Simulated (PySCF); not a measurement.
# NbClOF2 (SMILES [O]=[Nb]([F])([F])[Cl]) at 6 levels

We compute a comparison of 6 runs (HF/STO-3G, HF/3-21G, PBE/STO-3G, PBE0/3-21G, PBE0/def2-SVP, PBE0/def2-TZVP) of NbClOF2. 

Program for the calculation: PySCF 2.14.0.

## (1) The system as given

NbClOF2 has 5 atoms, charge 0, and is taken as a singlet. SMILES: `[O]=[Nb]([F])([F])[Cl]`. Geometry: relaxed at PBE0-D4/def2-TZVP.

Bond lengths: O1–Nb2 1.679 Å, Nb2–F3 1.853 Å, Nb2–F4 1.853 Å, Nb2–Cl5 2.282 Å. Angles: O1–Nb2–F3 107.6°, O1–Nb2–F4 107.6°, O1–Nb2–Cl5 108.1°, F3–Nb2–F4 111.4°, F3–Nb2–Cl5 111.0°, F4–Nb2–Cl5 111.0°.

## (2) Energy and forces at HF/STO-3G (run 1)

File calc.py:

```python
from pyscf import gto

mol = gto.Mole()
mol.atom = '''
O     -0.568500    -0.120500     1.597800
Nb     0.001500    -0.096300     0.019100
F      1.648800    -0.944700     0.006000
F     -1.230600    -0.994100    -1.034300
Cl     0.198600     2.082100    -0.630000
'''
mol.max_memory = 1860
mol.verbose = 4
mol.charge = 0
mol.basis = 'sto-3g'
mol.build()

mf = mol.RHF()
mf.conv_tol = 1e-10
mf.kernel()
if not mf.converged:
    mf = mf.newton().run(mf.mo_coeff, mf.mo_occ)

e_final = mf.e_tot
print('E = %.10f Eh' % e_final)
grad = mf.nuc_grad_method().kernel()
mf.analyze()
```

Started as:

```bash
OMP_NUM_THREADS=1 python calc.py
```

Log:

```text
PySCF version 2.14.0

[... 87 lines left out ...]
MO #1   energy= -678.337343553042  occ= 2
[... 9 lines left out ...]
MO #11  energy= -14.1221491489224  occ= 2
[... 9 lines left out ...]
MO #21  energy= -7.77736121947237  occ= 2
[... 9 lines left out ...]
MO #31  energy= -0.545895381217448 occ= 2
[... 9 lines left out ...]
MO #41  energy= -0.396864543892589 occ= 2
[... 9 lines left out ...]
MO #51  energy= 0.690165544511809  occ= 0
[... 59 lines left out ...]
Dipole moment(X, Y, Z, Debye):  0.16679, -2.08280, -0.36151
```

Wall time 8.1 s (1 thread of Intel Xeon at 2.70GHz, shared host); peak memory 0.13 GiB.

## (3) Energy and forces at HF/3-21G (run 2)

File job.py:

```python
# [O]=[Nb]([F])([F])[Cl]
import pyscf.grad
from pyscf import gto

mol = gto.M(
    atom=[
    ('O', (-0.568500, -0.120500, 1.597800)),
    ('Nb', (0.001500, -0.096300, 0.019100)),
    ('F', (1.648800, -0.944700, 0.006000)),
    ('F', (-1.230600, -0.994100, -1.034300)),
    ('Cl', (0.198600, 2.082100, -0.630000)),
],
    max_memory=1860,
    basis='3-21g',
    verbose=4,
    charge=0,
)

myscf = mol.RHF()
myscf.conv_tol = 1e-10
myscf.kernel()
if not myscf.converged:
    myscf = myscf.newton().run(myscf.mo_coeff, myscf.mo_occ)

etot = myscf.e_tot
print('Final energy', etot)
grad = myscf.Gradients().kernel()
dip = myscf.dip_moment()
pop, q = myscf.mulliken_pop()
```

Started as:

```bash
OMP_NUM_THREADS=1 python job.py
```

Log:

```text
PySCF version 2.14.0

[... 67 lines left out ...]
converged SCF energy = -4465.41532872279
Final energy -4465.415328722788
[... 11 lines left out ...]
Dipole moment(X, Y, Z, Debye):  0.23545, -0.81058, -0.61172
[... 82 lines left out ...]
charge of    4Cl =     -0.34315
```

Run time: 9 s. Hardware: 1 thread of Intel Xeon at 2.70GHz, shared host; peak memory 0.15 GiB.

Runs 3 to 5 aren't shown in full; the table further down has their settings and results.

## (4) Energy and gradient at PBE0/def2-TZVP (core potential) (run 6)

File calc.py:

```python
# [O]=[Nb]([F])([F])[Cl]
from pyscf import gto, dft

mol = gto.Mole()
mol.atom = '''
O     -1.074309    -0.227712     3.019404
Nb     0.002835    -0.181981     0.036094
F      3.115780    -1.785224     0.011338
F     -2.325497    -1.878577    -1.954544
Cl     0.375300     3.934599    -1.190527
'''
mol.unit = 'bohr'
mol.basis = 'def2-tzvp'
mol.max_memory = 1860
mol.verbose = 4
mol.ecp = {'Nb': 'def2-svp'}
mol.build()

mf = dft.RKS(mol, xc='pbe0')
mf.conv_tol = 1e-10
mf.grids.level = 5
mf.kernel()
if not mf.converged:
    mf = mf.newton().run(mf.mo_coeff, mf.mo_occ)

energy = mf.e_tot
print(f'total energy: {energy:.8f} hartree')
grad = mf.nuc_grad_method().kernel()
mf.analyze()
```

Started as:

```bash
OMP_NUM_THREADS=1 python calc.py
```

Log:

```text
PySCF version 2.14.0

[... 124 lines left out ...]
MO #20  energy= -0.496821275183822 occ= 2
[... 29 lines left out ...]
MO #50  energy= 0.425017764246595  occ= 0
[... 29 lines left out ...]
MO #80  energy= 1.39333277473871   occ= 0
[... 29 lines left out ...]
MO #110 energy= 2.31477569542925   occ= 0
[... 29 lines left out ...]
MO #140 energy= 6.83637077445338   occ= 0
[... 29 lines left out ...]
MO #170 energy= 78.884230846117    occ= 0
[... 178 lines left out ...]
Dipole moment(X, Y, Z, Debye):  0.38521,  0.18714, -1.07372
```

Run time: 1.8 min. Hardware: 1 thread of Intel Xeon at 2.70GHz, shared host; peak memory 2.2 GiB.

## (5) All runs side by side

```tsv
run	level	integration grid	core potential	energy (Eh)	dipole moment (D)	HOMO energy (eV)	LUMO energy (eV)	wall time
1	HF/STO-3G	–	–	-4440.830499	2.12	-10.18	4.77	8.1 s
2	HF/3-21G	–	–	-4465.415329	1.04	-13.48	-0.15	9 s
3	PBE/STO-3G	5	–	-4443.370564	2.54	-4.77	0.74	18 s
4	PBE0/3-21G	5	–	-4468.738993	1.14	-9.86	-3.20	23 s
5	PBE0/def2-SVP (core potential)	5	def2-svp	-791.562491	1.15	-9.92	-2.70	42 s
6	PBE0/def2-TZVP (core potential)	5	def2-svp	-792.069499	1.16	-9.96	-2.75	1.8 min
```

## (6) Summary of results

| quantity | value |
| --- | --- |
| run 6: total energy | -792.06950 Eh |
| run 6: dipole moment | 1.16 D |
| run 6: HOMO energy | -9.96 eV |
| run 6: LUMO energy | -2.75 eV |
| run 6: HOMO–LUMO gap | 7.21 eV |
| run 6: largest force on an atom | 0.017 eV/Å |

In words: The dipole moment (its size) runs from 1.04 D (HF/3-21G) to 2.54 D (PBE/STO-3G). The two ends differ in method and basis. The HOMO–LUMO gap runs from 5.51 eV (PBE/STO-3G) to 14.95 eV (HF/STO-3G). Exact exchange widens orbital gaps. Totals of different functionals can't be ranked against each other. Some runs of one species differ in core potentials or relativity; totals across that change don't compare. In runs 1, 3 the basis is minimal, so the values are rough. In runs 1, 2, 3, 4 relativity is left out where basis or elements ask for it. All runs together took 3.5 min, the longest 1.8 min.
